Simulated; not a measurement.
# MoC2: what a guessed cell relaxes into

Where does this trial cell of MoC2 go when cell and atoms are let free?

Computed with an electronic-structure code (DFT PBE, scalar-relativistic, plane waves, PAW, unless a step's input says otherwise).

## (1) The system as given

Symmetry: P4_2/mmc, No. 131, tetragonal system. The conventional cell has a = 3.592 Å, b = 3.592 Å, c = 7.357 Å, α = 90.00°, β = 90.00°, γ = 90.00°. Mo (site symmetry -4m2) has 8 C at 2.69 Å as nearest neighbours. Around C (site symmetry m2m) lie 1 C at 1.55 Å.

Coordinates:

```cif
data_structure
_symmetry_space_group_name_H-M 'P4_2/mmc'
_symmetry_Int_Tables_number 131
_cell_length_a 3.5919
_cell_length_b 3.5919
_cell_length_c 7.3567
_cell_angle_alpha 90.000
_cell_angle_beta 90.000
_cell_angle_gamma 90.000
_cell_volume 94.92
loop_
_atom_site_label
_atom_site_type_symbol
_atom_site_symmetry_multiplicity
_atom_site_Wyckoff_symbol
_atom_site_fract_x
_atom_site_fract_y
_atom_site_fract_z
_atom_site_occupancy
Mo1 Mo 2 e 0.00000 0.00000 0.25000 1
C1 C 4 m 0.78408 0.50000 0.00000 1
```

A structure generator made this guess: random cell by space group and Wyckoff sites (P4_2/mmc, No. 131). Its size is a rough estimate.

## (2) Probe: one point on a coarse mesh

input.yaml reads:

```yaml
crystal:
  lattice:
    - [3.59194669, 0.0, 0.0]
    - [0.0, 3.59194669, 0.0]
    - [0.0, 0.0, 7.35672713]
  atoms:
    - { symbol: Mo, position: [0.0, 0.0, 0.25] }
    - { symbol: Mo, position: [0.0, 0.0, 0.75] }
    - { symbol: C, position: [0.78408143, 0.5, 0.0] }
    - { symbol: C, position: [0.21591857, 0.5, 0.0] }
    - { symbol: C, position: [0.5, 0.78408143, 0.5] }
    - { symbol: C, position: [0.5, 0.21591857, 0.5] }
basis:
  ecutwfc: 420
kpoints:
  mp_grid: { grid: [6, 6, 4] }
hamiltonian:
  xc: pbe
scf:
  occupations: { method: gaussian, width: 0.1 }
  lower_state_search: "off"
output:
  forces: true
  stress: true
  eigenvalues: true
```

Command:

```sh
dft run input.yaml --threads 1 --pin off --max-ram 2560MiB --backend cpu --events-out ev --progress --plain --runs-dir out
```

The program printed, shortened:

```text
[...]
SCF converged after 8 iterations
Free energy (F): -10899.512176 eV
[...]
E sigma→0 (E₀):  -10899.493563 eV
Entropy (-TS):   -0.037227 eV (-6.205 meV/atom)
Fermi energy:    8.620870 eV
[...]
--- Forces (eV/Å), atoms counted from 1 ---
  atom   1  Mo     0.00000000     0.00000000     0.00000000
  atom   2  Mo     0.00000000     0.00000000     0.00000000
  atom   3  C      1.45709703     0.00000000     0.00000000
  atom   4  C     -1.45709703     0.00000000     0.00000000
  atom   5  C      0.00000000     1.45709703     0.00000000
  atom   6  C      0.00000000    -1.45709703     0.00000000
[...]
--- Stress (GPa, compression-positive) ---
      -38.795809       0.000000       0.000000
        0.000000     -38.795809       0.000000
        0.000000       0.000000     -47.308356
  P = ⅓ Tr σ = -41.6333 GPa (-416.333 kbar)
--- Band table (eV; the first three rows and the last of 30) ---
  k-point 0: bands = ["-52.9410", "-52.9388", "-27.0997", "-27.0514", "-26.8632", "-26.8632", "-26.8588", "-26.8588", "-5.6944", "-5.2988", "2.8219", "2.9409", "3.0709", "4.4395", "4.4395", "4.6153", "5.2290", "5.2290", "6.9540", "7.5348", "8.2437", "8.4363", "8.4363", "8.5986", "8.6932", [...]
[...]
```

Run time: 3.9 s. Hardware: 1 thread of Arm Neoverse V2, shared host; peak memory 0.35 GiB.

The probe gives pressure -41.6 GPa, largest force 1.46 eV/Å, gap on this mesh none (metal). A guess like this is first relaxed loosely on the coarse mesh.

## (3) A loose first relaxation

input.yaml: that of step 2 with these lines changed.

```diff
@@ -25 +25,6 @@
   eigenvalues: true
+relax:
+  adjacent_minimum: "off"
+  f_tol: 0.04
+  max_steps: 70
+  cell: { stress_tol: 0.4 }
```

Command:

```sh
dft run input.yaml --threads 1 --pin off --max-ram 2560MiB --backend cpu --events-out ev --progress --plain --runs-dir out
```

The program printed:

```text
Warning: RAYON_NUM_THREADS=1 ignored (pool sized by the plan → 1); use --threads N
Engine: dft, aarch64-unknown-linux-gnu
Pseudopotentials: kind: paw
Pseudopotential: Mo, paw, valence charge 14, recommended cutoff 420 eV (normal), Mo.paw
Pseudopotential: C, paw, valence charge 4, recommended cutoff 420 eV (normal), C.paw
Functional definition: PBE
  parameter kappa = 0.804
  parameter beta = 0.06672455060314922
  exchange = pbe_x(kappa = kappa, mu = beta*pi^2/3)
  correlation = pbe_c(beta = beta)
Crystal: 6 atoms, lattice volume = 94.917 Å³
Basis set: ecut = 420 eV, 1825 PW (Γ), exchange–correlation on 50×50×100 points (8 copies of the dense FFT grid, shifted against one another)
Bands: 28, of which v1, the nominal top of the filled ones, is band 22 counted from 1 (21 counted from 0)
Symmetry: 16 space group operations
Space group: P42/mmc (ITA 131), of the structure as read, at distance tolerance 4.6e-5 Å
k-points: 30 of 144
Non-local potential: Mo, projectors of the file, l = 0: 3, l = 1: 2, l = 2: 2, l = 3: 1
Non-local potential: C, projectors of the file, l = 0: 2, l = 1: 2, l = 2: 1
PAW form: soft (Blöchl's): semilocal exchange-correlation on the pseudo side does not see the compensation charge
PAW one-centre angular grid: Mo, 590 points (default); XC on 64 Gauss nodes
PAW one-centre angular grid: C, 110 points (default); XC on 64 Gauss nodes
Initial density: superposition of atomic densities (neutral atoms: chi_scale 0, normalization atom), corrected by the library's trained network
Initial wavefunctions: pseudopotential atomic-orbital guess
Functional: x = pbe(κ = 0.804, μ = 0.2195149727645171), c = pbe(β = 0.06672455060314922)
SCF iter   1: F=—  HF=-10899.584613 eV  |F-HF|=—  |Δ(HF+E_count)|=         —  Δρ=1.67e-2  dr2=5.57e-1  ethr=1.77e-3  ⟨swp⟩=4.9  Hψ=2997  notcnv=0
preconditioner: auto → Kerker (q_TF=auto, 2.400 Å⁻¹)  [metal: Δε(μ)=0.005 eV  Ē_g=5.474 eV  σ=0.100 eV  W_gap=0.03  n_scr=16 (ndim 8)  ℏωp=20.2 eV  f_vac=0.000  D(μ)=7.08/eV (n_scr^D=76)]
SCF iter   2: F=—  HF=-10899.522737 eV  |F-HF|=—  |Δ(HF+E_count)|=   6.19e-2  Δρ=6.75e-3  dr2=7.68e-2  ethr=1.27e-3  ⟨swp⟩=1.0  Hψ=1080  notcnv=0
SCF iter   3: F=—  HF=-10899.512338 eV  |F-HF|=—  |Δ(HF+E_count)|=   1.04e-2  Δρ=1.63e-3  dr2=1.82e-3  ethr=1.74e-4  ⟨swp⟩=2.1  Hψ=1057  notcnv=0
SCF iter   4: F=—  HF=-10899.512160 eV  |F-HF|=—  |Δ(HF+E_count)|=   1.78e-4  Δρ=2.60e-4  dr2=7.74e-5  ethr=4.14e-6  ⟨swp⟩=2.5  Hψ=1166  notcnv=0
SCF iter   5: F=—  HF=-10899.512175 eV  |F-HF|=—  |Δ(HF+E_count)|=   1.50e-5  Δρ=1.07e-4  dr2=8.90e-6  ethr=1.76e-7  ⟨swp⟩=2.2  Hψ=1188  notcnv=0  defer=9
SCF iter   6: F=—  HF=-10899.512176 eV  |F-HF|=—  |Δ(HF+E_count)|=   4.53e-7  Δρ=3.23e-5  dr2=1.15e-6  ethr=2.02e-8  ⟨swp⟩=2.6  Hψ=1465  notcnv=0  defer=9
SCF iter   7: F=—  HF=-10899.512176 eV  |F-HF|=—  |Δ(HF+E_count)|=   2.08e-7  Δρ=8.67e-6  dr2=1.04e-7  ethr=2.62e-9  ⟨swp⟩=2.7  Hψ=1230  notcnv=0  defer=9
SCF iter   8: F=-10899.512176 eV  HF=-10899.512176 eV  |F-HF|=3.05e-9  |Δ(HF+E_count)|=   3.93e-8  Δρ=2.31e-6  dr2=6.95e-9  ethr=2.27e-10  ⟨swp⟩=5.8  Hψ=2827  notcnv=0
SCF 1 converged in 8 iterations: F = -10899.512176 eV  dr2 = 6.95e-9
relax step   1: F+E_penalty+E_count = -10899.51217616 eV  Δ(F+E_penalty+E_count) = +0.000e0 eV  max|allowed force component| = 1.457e0 eV/Å  Δτ_max = 0.0000 Å  P = -41.633 GPa  Ω = 94.917 Å³  (8 SCF iters, dr2 threshold 1.00e-7 eV, accepted)
Crystal: 6 atoms, lattice volume = 84.335 Å³
Basis set: ecut = 420 eV, 1627 PW (Γ), exchange–correlation on 50×50×100 points (8 copies of the dense FFT grid, shifted against one another)
Initial density: handed on by an earlier stage of this run
Initial wavefunctions: those handed on with the density
iter 1 solved again at ethr=1.81e-3 eV; its pass at ethr=3.10e-3 eV (dr2=7.98e-1 eV) is discarded
SCF iter   1: F=—  HF=-10902.465400 eV  |F-HF|=—  |Δ(HF+E_count)|=         —  Δρ=2.14e-2  dr2=8.12e-1  ethr=1.81e-3  ⟨swp⟩=1.0  Hψ=4435  notcnv=0
preconditioner: auto → Kerker (q_TF=auto, 2.448 Å⁻¹)  [metal: Δε(μ)=0.017 eV  Ē_g=6.300 eV  σ=0.100 eV  W_gap=0.09  n_scr=16 (ndim 8)  ℏωp=21.4 eV  f_vac=0.000  D(μ)=5.18/eV (n_scr^D=54)]
SCF iter   2: F=—  HF=-10902.373572 eV  |F-HF|=—  |Δ(HF+E_count)|=   9.18e-2  Δρ=7.96e-3  dr2=1.10e-1  ethr=1.81e-3  ⟨swp⟩=1.7  Hψ=904  notcnv=0
SCF iter   3: F=—  HF=-10902.357777 eV  |F-HF|=—  |Δ(HF+E_count)|=   1.58e-2  Δρ=1.68e-3  dr2=1.99e-3  ethr=2.49e-4  ⟨swp⟩=1.9  Hψ=1003  notcnv=0  defer=1
SCF iter   4: F=—  HF=-10902.357564 eV  |F-HF|=—  |Δ(HF+E_count)|=   2.13e-4  Δρ=2.40e-4  dr2=3.11e-5  ethr=4.51e-6  ⟨swp⟩=2.1  Hψ=1369  notcnv=0  defer=2
SCF iter   5: F=—  HF=-10902.357567 eV  |F-HF|=—  |Δ(HF+E_count)|=   3.51e-6  Δρ=5.40e-5  dr2=3.14e-6  ethr=7.07e-8  ⟨swp⟩=2.3  Hψ=1467  notcnv=0  defer=2
SCF iter   6: F=-10902.357567 eV  HF=-10902.357567 eV  |F-HF|=2.09e-8  |Δ(HF+E_count)|=   5.92e-8  Δρ=1.77e-5  dr2=4.05e-7  ethr=1.36e-9  ⟨swp⟩=7.0  Hψ=3665  notcnv=0
SCF 2 converged in 6 iterations: F = -10902.357567 eV  dr2 = 4.05e-7
relax step   2: F+E_penalty+E_count = -10902.35756703 eV  Δ(F+E_penalty+E_count) = -2.845e0 eV  max|allowed force component| = 7.971e-2 eV/Å  Δτ_max = 0.0020 Å  P = -41.758 GPa  Ω = 84.335 Å³  energy of the carried Pulay correction = +1.414e-2 eV  (6 SCF iters, dr2 threshold 6.00e-7 eV, accepted)
Crystal: 6 atoms, lattice volume = 74.895 Å³
Basis set: ecut = 420 eV, 1487 PW (Γ), exchange–correlation on 50×50×100 points (8 copies of the dense FFT grid, shifted against one another)
iter 1 solved again at ethr=1.41e-3 eV; its pass at ethr=3.10e-3 eV (dr2=6.20e-1 eV) is discarded
SCF iter   1: F=—  HF=-10905.012890 eV  |F-HF|=—  |Δ(HF+E_count)|=         —  Δρ=2.08e-2  dr2=6.35e-1  ethr=1.41e-3  ⟨swp⟩=1.0  Hψ=4481  notcnv=0
preconditioner: auto → Kerker (q_TF=auto, 2.497 Å⁻¹)  [metal: Δε(μ)=0.053 eV  Ē_g=6.970 eV  σ=0.100 eV  W_gap=0.28  n_scr=16 (ndim 8)  ℏωp=22.7 eV  f_vac=0.000  D(μ)=3.27/eV (n_scr^D=28)]
SCF iter   2: F=—  HF=-10904.935485 eV  |F-HF|=—  |Δ(HF+E_count)|=   7.74e-2  Δρ=7.89e-3  dr2=9.23e-2  ethr=1.41e-3  ⟨swp⟩=1.9  Hψ=970  notcnv=0
SCF iter   3: F=—  HF=-10904.921349 eV  |F-HF|=—  |Δ(HF+E_count)|=   1.41e-2  Δρ=1.71e-3  dr2=1.78e-3  ethr=2.10e-4  ⟨swp⟩=2.1  Hψ=1062  notcnv=0
SCF iter   4: F=—  HF=-10904.921143 eV  |F-HF|=—  |Δ(HF+E_count)|=   2.06e-4  Δρ=2.56e-4  dr2=3.63e-5  ethr=4.04e-6  ⟨swp⟩=2.7  Hψ=1617  notcnv=0
SCF iter   5: F=—  HF=-10904.921137 eV  |F-HF|=—  |Δ(HF+E_count)|=   5.98e-6  Δρ=5.90e-5  dr2=4.17e-6  ethr=8.26e-8  ⟨swp⟩=2.8  Hψ=1443  notcnv=0
SCF iter   6: F=-10904.921137 eV  HF=-10904.921137 eV  |F-HF|=1.26e-8  |Δ(HF+E_count)|=   2.12e-8  Δρ=2.05e-5  dr2=4.14e-7  ethr=1.36e-9  ⟨swp⟩=7.4  Hψ=3747  notcnv=0
SCF 3 converged in 6 iterations: F = -10904.921137 eV  dr2 = 4.14e-7
relax step   3: F+E_penalty+E_count = -10904.92113738 eV  Δ(F+E_penalty+E_count) = -2.564e0 eV  max|allowed force component| = 1.343e0 eV/Å  Δτ_max = 0.0139 Å  P = -39.246 GPa  Ω = 74.895 Å³  energy of the carried Pulay correction = +2.825e-2 eV  (6 SCF iters, dr2 threshold 6.00e-7 eV, accepted)
[... 11 lines left out ...]
relax step   4: F+E_penalty+E_count = -10907.25150704 eV  Δ(F+E_penalty+E_count) = -2.330e0 eV  max|allowed force component| = 2.280e0 eV/Å  Δτ_max = 0.0358 Å  P = -32.928 GPa  Ω = 66.351 Å³  energy of the carried Pulay correction = +4.244e-2 eV  (6 SCF iters, dr2 threshold 6.00e-7 eV, accepted)
[... 13 lines left out ...]
relax step   5: F+E_penalty+E_count = -10909.23024037 eV  Δ(F+E_penalty+E_count) = -1.979e0 eV  max|allowed force component| = 2.242e0 eV/Å  Δτ_max = 0.0658 Å  P = -16.650 GPa  Ω = 58.268 Å³  energy of the carried Pulay correction = +5.733e-2 eV  (6 SCF iters, dr2 threshold 6.00e-7 eV, accepted)
[... 11 lines left out ...]
relax step   6: F+E_penalty+E_count = -10909.81815382 eV  Δ(F+E_penalty+E_count) = -5.879e-1 eV  max|allowed force component| = 3.268e-1 eV/Å  Δτ_max = 0.0730 Å  P = +2.096 GPa  Ω = 54.369 Å³  energy of the carried Pulay correction = +6.507e-2 eV  (6 SCF iters, dr2 threshold 6.00e-7 eV, accepted)
[... 11 lines left out ...]
relax step   7: F+E_penalty+E_count = -10909.83170407 eV  Δ(F+E_penalty+E_count) = -1.355e-2 eV  max|allowed force component| = 9.125e-2 eV/Å  Δτ_max = 0.0109 Å  P = -0.013 GPa  Ω = 54.847 Å³  energy of the carried Pulay correction = +6.410e-2 eV  (6 SCF iters, dr2 threshold 6.00e-7 eV, accepted)
[... 12 lines left out ...]
relax step   8: F+E_penalty+E_count = -10909.83229458 eV  Δ(F+E_penalty+E_count) = -5.905e-4 eV  max|allowed force component| = 9.058e-3 eV/Å  Δτ_max = 0.0035 Å  P = +0.139 GPa  Ω = 54.862 Å³  energy of the carried Pulay correction = +6.407e-2 eV  (6 SCF iters, dr2 threshold 5.20e-7 eV, accepted)
Basis set: ecut = 420 eV, 1059 PW (Γ), exchange–correlation on 48×48×80 points (8 copies of the dense FFT grid, shifted against one another)
Initial wavefunctions: pseudopotential atomic-orbital guess (no wavefunctions were taken with the density)
iter 1 solved again at ethr=1.97e-7 eV; its pass at ethr=3.10e-3 eV (dr2=8.66e-5 eV) is discarded
SCF iter   1: F=—  HF=-10909.818377 eV  |F-HF|=—  |Δ(HF+E_count)|=         —  Δρ=6.97e-4  dr2=3.72e-5  ethr=1.97e-7  ⟨swp⟩=3.5  Hψ=5639  notcnv=0
preconditioner: auto → Kerker (q_TF=auto, 2.630 Å⁻¹)  [metal: Δε(μ)=0.059 eV  Ē_g=8.789 eV  σ=0.100 eV  W_gap=0.32  n_scr=16 (ndim 8)  ℏωp=26.5 eV  f_vac=0.000  D(μ)=2.30/eV (n_scr^D=16)]
SCF iter   2: F=—  HF=-10909.818451 eV  |F-HF|=—  |Δ(HF+E_count)|=   7.35e-5  Δρ=3.73e-4  dr2=9.15e-6  ethr=8.46e-8  ⟨swp⟩=2.0  Hψ=1250  notcnv=0
SCF iter   3: F=—  HF=-10909.818478 eV  |F-HF|=—  |Δ(HF+E_count)|=   2.72e-5  Δρ=2.44e-5  dr2=6.80e-8  ethr=2.08e-8  ⟨swp⟩=2.0  Hψ=1270  notcnv=0
SCF iter   4: F=—  HF=-10909.818479 eV  |F-HF|=—  |Δ(HF+E_count)|=   6.00e-7  Δρ=2.36e-6  dr2=1.51e-9  ethr=1.55e-10  ⟨swp⟩=2.0  Hψ=1258  notcnv=0
iter 5 did not close the SCF: its close was put off for the readings that it lacked (scf_convergence_deferred on its scf_iter line)
SCF iter   5: F=-10909.818479 eV  HF=-10909.818479 eV  |F-HF|=3.64e-12  |Δ(HF+E_count)|=  7.28e-11  Δρ=2.53e-7  dr2=2.30e-11  ethr=3.44e-12  ⟨swp⟩=2.0  Hψ=1270  notcnv=0
SCF iter   6: F=-10909.818479 eV  HF=-10909.818479 eV  |F-HF|=3.64e-12  |Δ(HF+E_count)|=  1.46e-11  Δρ=7.27e-8  dr2=2.53e-12  ethr=1.00e-12  ⟨swp⟩=2.0  Hψ=2283  notcnv=0
SCF 9 converged in 6 iterations: F = -10909.818479 eV  dr2 = 2.53e-12
relax step   9: F+E_penalty+E_count = -10909.81847869 eV  Δ(F+E_penalty+E_count) = +1.382e-2 eV  max|allowed force component| = 7.806e-3 eV/Å  Δτ_max = 0.0000 Å  P = -0.139 GPa  Ω = 54.862 Å³  stress off target by 2.17e-1 GPa  SCF on the basis re-selected at this cell (its energy is not comparable with the rows above)  (6 SCF iters)
basis re-selected at this cell: Δ(F+E_penalty+E_count) = +1.382e-2 eV, ΔP = -0.278 GPa vs the last step (what re-selecting the basis moved, of the pressure what is left beyond the Pulay correction that the steps carried, after the strain that the cell walked since its last selection, with what the two solves' SCF thresholds leave and, on support functions, any second-order correction that the steps lacked; it is no measure of the basis error at this ecutwfc). The dense FFT grid was sized anew with the basis: this SCF ran on 24×24×40 points, the steps before it on 25×25×50, so part of this shift can come from that change (see relax.cell in the input reference). This SCF's stress stands 2.17e-1 GPa from its target on what of the cell is left free (relax.cell.stress_tol is 4.00e-1 GPa) and its largest allowed force component is 7.81e-3 eV/Å (relax.f_tol is 4.00e-2 eV/Å): within both
SCF converged after 6 iterations
Free energy (F): -10909.818479 eV
Harris-Foulkes:  -10909.818479 eV  (|F-HF|=3.64e-12)
Internal energy: -10909.806996 eV  (E = F + TS)
E sigma→0 (E₀):  -10909.812737 eV
Entropy (-TS):   -0.011482 eV (-1.914 meV/atom)
Fermi energy:    18.107744 eV
--- Per-component energies (eV) ---
  E_band       = -68.668564
  E_kinetic    = 1241.834465
  E_local      = -1975.766613  (includes V_loc(G=0)·N_el)
  E_nonlocal   = 392.544132
  E_hartree    = 641.247505
  E_xc         = -559.953037
  E_vxc        = -697.603282  (∫ρ·V_xc dr)
  E_paw        = -6797.728548  (= ΣΔE_a)
  E_vpaw       = -312.172415  (= ΣTr[D̂ρ^β])
  E_aug_tail   = 0.000168  (compensation charges beyond the density's cutoff)
  E_ewald      = -3851.985068
  E_smearing   = -0.011482  (= −TS)
  E_closure    = 0.000000  (closes the sum)
  Σ components = -10909.818479   (vs F -10909.818479, Δ=0.00e0)
--- Forces (eV/Å), atoms counted from 1 ---
  atom   1  Mo    -0.00000000     0.00000000    -0.00000000
  atom   2  Mo     0.00000000     0.00000000     0.00000000
  atom   3  C      0.00780626     0.00000000    -0.00000000
  atom   4  C     -0.00780626     0.00000000     0.00000000
  atom   5  C     -0.00000000     0.00780626    -0.00000000
  atom   6  C      0.00000000    -0.00780626     0.00000000
  max |Σ_I F_I| component: 1.04e-16 eV/Å
--- Stress (GPa, compression-positive) ---
       -0.217405      -0.000000      -0.000000
       -0.000000      -0.217405      -0.000000
       -0.000000      -0.000000       0.018577
  P = ⅓ Tr σ = -0.1387 GPa (-1.387 kbar)
--- Band table (eV; the first three rows and the last of 30) ---
  k-point 0: bands = ["-43.5072", "-43.4202", "-18.2326", "-17.4539", "-17.4539", "-17.3921", "-17.3552", "-17.3552", "0.4839", "2.3453", "8.5808", "8.7709", "8.9196", "11.4181", "11.4181", "12.7265", "14.2551", "14.8200", "14.8200", "16.3233", "16.8684", "17.2345", "18.1832", "18.1832", "18.8360", "20.5957", "21.5014", "22.1471"]
  k-point 1: bands = ["-43.4946", "-43.4331", "-18.1152", "-17.5214", "-17.4400", "-17.4400", "-17.3694", "-17.3694", "0.7107", "2.0021", "8.5881", "8.8818", "9.4405", "11.5751", "11.5751", "12.2002", "14.4080", "14.4080", "14.4204", "15.9631", "17.0608", "17.4974", "18.3709", "18.6783", "18.6783", "19.7942", "21.2686", "21.2686"]
  k-point 2: bands = ["-43.4639", "-43.4639", "-17.8243", "-17.8243", "-17.4120", "-17.4120", "-17.3977", "-17.3977", "1.3037", "1.3037", "8.7455", "8.7455", "10.8385", "10.8385", "11.7687", "11.7687", "14.0037", "14.0037", "15.1141", "15.1141", "17.6083", "17.6083", "18.4216", "18.4216", "19.3394", "19.3394", "20.4688", "20.4688"]
  k-point 29: bands = ["-43.4150", "-43.4150", "-17.7277", "-17.7277", "-17.6998", "-17.6998", "-17.6723", "-17.6723", "3.6140", "3.6140", "4.6522", "4.6522", "11.2425", "11.2425", "12.7624", "12.7624", "13.4323", "13.4323", "15.0245", "15.0245", "19.2743", "19.2743", "19.7386", "19.7386", "20.2408", "20.2408", "20.5426", "20.5426"]
--- Relaxed structure (8 steps of the walk, 8 accepted, 1 SCFs on fresh bases) ---
  F+E_penalty+E_count = -10909.81847869 eV   max|allowed force component| = 7.806e-3 eV/Å   (the final SCF, on the basis selected at the relaxed cell)
  cell:  # Å, volume = 54.8617 Å³
    - [3.1197795552835985, 1.8956823949669835e-34, 0.0]
    - [1.8956823949669835e-34, 3.1197795552835985, 0.0]
    - [0.0, 0.0, 5.636651658210189]
  atoms:
    - { symbol: Mo, position: [2.414740008261092e-19, 7.847905026848578e-19, 0.25000000000000006] }
    - { symbol: Mo, position: [2.4147400082610917e-19, 7.847905026848578e-19, 0.7500000000000003] }
    - { symbol: C, position: [0.7270102747298733, 0.5, 1.840722740177636e-36] }
    - { symbol: C, position: [0.2729897252701265, 0.5, 1.840722740177636e-36] }
    - { symbol: C, position: [0.5, 0.7270102747298733, 0.5000000000000001] }
    - { symbol: C, position: [0.5, 0.2729897252701265, 0.5000000000000001] }
```

It took 38 s on 1 thread of Arm Neoverse V2, shared host; peak memory 0.37 GiB.

The steps of the relaxation:

| step | E - E(step 1) (eV/cell) | largest force component (eV/Å) | pressure (GPa) | volume (Å³) |
| --- | --- | --- | --- | --- |
| 1 | 0.0000 | 1.4571 | -41.63 | 94.92 |
| 2 | -2.8454 | 0.0797 | -41.76 | 84.33 |
| 3 | -5.4090 | 1.3434 | -39.25 | 74.89 |
| 4 | -7.7393 | 2.2797 | -32.93 | 66.35 |
| 5 | -9.7181 | 2.2418 | -16.65 | 58.27 |
| 6 | -10.3060 | 0.3268 | 2.10 | 54.37 |
| 7 | -10.3195 | 0.0912 | -0.01 | 54.85 |
| 8 | -10.3201 | 0.0091 | 0.14 | 54.86 |
| 9 | -10.3063 | 0.0078 | -0.14 | 54.86 |

Step 1 is the start. Step 9 repeats the geometry before it on a plane-wave basis chosen anew for that cell, so its energy need not be comparable with the rows above.

|  | before | after | change |
| --- | --- | --- | --- |
| a (Å) | 3.592 | 3.120 | -13.1 % |
| b (Å) | 3.592 | 3.120 | -13.1 % |
| c (Å) | 7.357 | 5.637 | -23.4 % |
| volume (Å³/atom) | 15.82 | 9.14 | -42.2 % |
| shortest distance (Å) | 1.551 | 1.416 | -8.7 % |
| space group (0.01 Å) | P4_2/mmc | P4_2/mmc | same |

Forces and stress were held to the start's 16 operations: a distortion of lower symmetry was not tested.

## (4) Spin check on a coarse mesh

input.yaml reads:

```yaml
crystal:
  lattice:
    - [3.1197795553, 0.0, 0.0]
    - [0.0, 3.1197795553, 0.0]
    - [0.0, 0.0, 5.6366516582]
  atoms:
    - { symbol: Mo, position: [0.0, 0.0, 0.25], spin: 1.0 }
    - { symbol: Mo, position: [0.0, 0.0, 0.75], spin: 1.0 }
    - { symbol: C, position: [0.7270102747, 0.5, 0.0] }
    - { symbol: C, position: [0.2729897253, 0.5, 0.0] }
    - { symbol: C, position: [0.5, 0.7270102747, 0.5] }
    - { symbol: C, position: [0.5, 0.2729897253, 0.5] }
basis:
  ecutwfc: 420
kpoints:
  mp_grid: { grid: [6, 6, 4] }
hamiltonian:
  xc: pbe
scf:
  occupations: { method: gaussian, width: 0.1 }
  lower_state_search: "off"
output:
  forces: true
  stress: true
  eigenvalues: true
  populations: true
magnetization:
  spin_polarized: true
```

Command:

```sh
dft run input.yaml --threads 1 --pin off --max-ram 2560MiB --backend cpu --events-out ev --progress --plain --runs-dir out
```

The program printed, shortened:

```text
[...]
SCF converged after 15 iterations
Magnetization: -0.0000 μB (22.0000 up, 22.0000 down)
Absolute magnetization: 0.0000 μB (∫|ρ↑−ρ↓|, with the PAW one-centre terms)
Spin contamination: 0.0000 ħ² per cell (⟨S²⟩ above its minimum at these occupations)
[...]
        0.000000       0.000000       0.018579
  P = ⅓ Tr σ = -0.1387 GPa (-1.387 kbar)
--- Band table (eV; the first three rows and the last of 60) ---
[...]
--- Löwdin populations: 6 sites ---
  site symbol       q [e]    m [muB]
     0     Mo     13.3770    -0.0000
     1     Mo     13.3770    -0.0000
     2      C      4.2646    -0.0000
     3      C      4.2646    -0.0000
     4      C      4.2646    -0.0000
     5      C      4.2646    -0.0000
  spilling = 0.004268 (of n_electrons = 44.000000)
```

It took 10 s on 1 thread of Arm Neoverse V2, shared host; peak memory 0.35 GiB.

Site by site:

| atom | Löwdin electrons |
| --- | --- |
| Mo1 | 13.38 |
| Mo2 | 13.38 |
| C3 | 4.26 |
| C4 | 4.26 |
| C5 | 4.26 |
| C6 | 4.26 |

The Löwdin counts miss 0.19 of the 44 electrons, which the atomic orbitals do not span, so they are no charges.

The same cell is solved with trial moments on Mo. The largest site moment that stays is 0.00 μB and the cell's total 0.00 μB. The workflow keeps spin only above 0.25 μB on a site, so the next run goes without spin.

[end of part 1 of 2]
